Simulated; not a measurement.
# C2H7NSi2: the cost of one run

All numbers are computed with an electronic-structure code, driven from Python. Level of theory: MP2/def2-SVP.

## Step 1: The system

Bond lengths: C1–C2 1.201 Å, C2–Si3 1.875 Å, Si3–Si4 2.330 Å, Si4–N5 1.706 Å, C1–H6 1.066 Å, Si3–H7 1.489 Å, Si3–H8 1.489 Å, Si4–H9 1.481 Å, Si4–H10 1.481 Å, N5–H11 1.018 Å, N5–H12 1.018 Å. Angles (14 of 17 angles, heavy atoms first): C1–C2–Si3 179.6°, C2–Si3–Si4 109.2°, Si3–Si4–N5 115.5°, C2–C1–H6 179.7°, C2–Si3–H7 109.7°, C2–Si3–H8 109.9°, Si4–Si3–H7 109.8°, Si4–Si3–H8 110.6°, Si3–Si4–H9 111.5°, Si3–Si4–H10 110.8°, N5–Si4–H9 106.0°, N5–Si4–H10 104.4°, Si4–N5–H11 109.1°, Si4–N5–H12 109.7°.

No structure file is read: the coordinates are typed or built in the script.

## Step 2: The code

File ip.py:

```python
'''Vertical ionisation energy of C2H7NSi2.'''

import dft


def energy_of(molecule, charge=0, unpaired=0):
    calc = (
        molecule.calculation()
        .basis(gaussian='def2-SVP')
        .correlation('MP2')
    )
    if charge:
        calc = calc.charge(charge)
    if unpaired:
        calc = calc.spin('collinear', total=unpaired)
    report = calc.run(threads=1, pin='off').report
    if report['published_state_doubts']:
        print('  doubts:', report['published_state_doubts'])
    return report['free_energy_ev']

c2h7nsi2 = (
    dft.Crystal.molecule()
    .atom('C', (2.6927, -1.3434, 0.3219))
    .atom('C', (1.9742, -0.3814, 0.2942))
    .atom('Si', (0.8626, 1.1285, 0.2504))
    .atom('Si', (-1.361, 0.4394, 0.1597))
    .atom('N', (-1.7672, -0.5602, -1.1616))
    .atom('H', (3.3356, -2.1937, 0.3451))
    .atom('H', (1.0852, 1.9514, 1.4715))
    .atom('H', (1.1982, 1.9695, -0.9318))
    .atom('H', (-2.2855, 1.595, 0.0967))
    .atom('H', (-1.7123, -0.3647, 1.3528))
    .atom('H', (-2.7556, -0.7963, -1.1092))
    .atom('H', (-1.2668, -1.4441, -1.0897))
)

# delta-SCF style differences, no relaxation
parent = energy_of(c2h7nsi2, 0, 0)
cation = energy_of(c2h7nsi2, 1, 1)
print(f'E(N)   = {parent:.5f} eV')
print(f'E(N-1) = {cation:.5f} eV  (1 unpaired)')
print(f'vertical ionisation energy {cation - parent:.3f} eV')
```

## Step 3: The input behind the calls

The engine receives this input (first run):

```yaml
crystal:
  periodic: [false, false, false]
  atoms:
    - { symbol: C, position_ang: [2.6927, -1.3434, 0.3219] }
    - { symbol: C, position_ang: [1.9742, -0.3814, 0.2942] }
    - { symbol: Si, position_ang: [0.8626, 1.1285, 0.2504] }
    - { symbol: Si, position_ang: [-1.361, 0.4394, 0.1597] }
    - { symbol: "N", position_ang: [-1.7672, -0.5602, -1.1616] }
    - { symbol: H, position_ang: [3.3356, -2.1937, 0.3451] }
    - { symbol: H, position_ang: [1.0852, 1.9514, 1.4715] }
    - { symbol: H, position_ang: [1.1982, 1.9695, -0.9318] }
    - { symbol: H, position_ang: [-2.2855, 1.595, 0.0967] }
    - { symbol: H, position_ang: [-1.7123, -0.3647, 1.3528] }
    - { symbol: H, position_ang: [-2.7556, -0.7963, -1.1092] }
    - { symbol: H, position_ang: [-1.2668, -1.4441, -1.0897] }
basis:
  gaussian:
    orbitals: def2-SVP
correlation:
  method: mp2
```

## Step 4: The run

Run with:

```sh
$ python ip.py
```

Q: Estimate wall time and peak memory on 1 thread of Arm Neoverse V1, shared host.

About 39 s, with a peak of 0.36 GiB.
